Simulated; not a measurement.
# CaAlSiH: the cost of one run

Computed with an electronic-structure code (DFT PBE, scalar-relativistic, plane waves, PAW, unless a step's input says otherwise).

### 1 Starting point

The structure is tetragonal, space group P4/nmm (No. 129). Conventional cell: a = 3.968 Å, b = 3.968 Å, c = 8.684 Å, α = 90.00°, β = 90.00°, γ = 90.00°. Ca (site symmetry -4m2) is surrounded by 4 Al at 2.46 Å and 4 Ca at 2.81 Å. Around Al (site symmetry 4mm) lie 4 Ca at 2.46 Å. Si (site symmetry 4mm) is surrounded by 4 H at 2.45 Å. H (site symmetry -4m2) is surrounded by 4 Si at 2.45 Å and 4 H at 2.81 Å.

Coordinates:

```xyz
8
Lattice="3.9675 0.0000 0.0000 0.0000 3.9675 0.0000 0.0000 0.0000 8.6842" Properties=species:S:1:pos:R:3 pbc="T T T"
Ca    1.9838    1.9838    0.0000
Ca    0.0000    0.0000    0.0000
Al    1.9838    0.0000    1.4563
Al    0.0000    1.9838    7.2279
Si    1.9838    0.0000    5.7732
Si    0.0000    1.9838    2.9109
H     1.9838    1.9838    4.3421
H     0.0000    0.0000    4.3421
```

This is candidate A: SrCuSF type (P4/nmm, No. 129).

(A quick probe on a coarse mesh, which set the mesh and smearing, is not shown.)

### 3 Coarse relaxation (candidate A)

The input, input.yaml:

```yaml
crystal:
  lattice:
    - [3.9675079656, 0.0, 0.0]
    - [0.0, 3.9675079656, 0.0]
    - [0.0, 0.0, 8.684188947]
  atoms:
    - { symbol: Ca, position: [0.5, 0.5, 0.0] }
    - { symbol: Ca, position: [0.0, 0.0, 0.0] }
    - { symbol: Al, position: [0.5, 0.0, 0.1677] }
    - { symbol: Al, position: [0.0, 0.5, 0.8323] }
    - { symbol: Si, position: [0.5, 0.0, 0.6648] }
    - { symbol: Si, position: [0.0, 0.5, 0.3352] }
    - { symbol: H, position: [0.5, 0.5, 0.5] }
    - { symbol: H, position: [0.0, 0.0, 0.5] }
basis:
  ecutwfc: 420
kpoints:
  mp_grid: { grid: [4, 4, 2] }
hamiltonian:
  xc: pbe
scf:
  occupations: { method: gaussian, width: 0.1 }
  lower_state_search: "off"
output:
  forces: true
  stress: true
  eigenvalues: true
relax:
  adjacent_minimum: "off"
  f_tol: 0.04
  max_steps: 70
  cell: { stress_tol: 0.4 }
```

Command:

```sh
> dft run input.yaml --threads 1 --pin off --max-ram 2560MiB --backend cpu --events-out ev --progress --plain --runs-dir out
```

What time and memory should one allow on 1 thread of Arm Neoverse V2, shared host?

About 33 s, with a peak of 0.38 GiB.
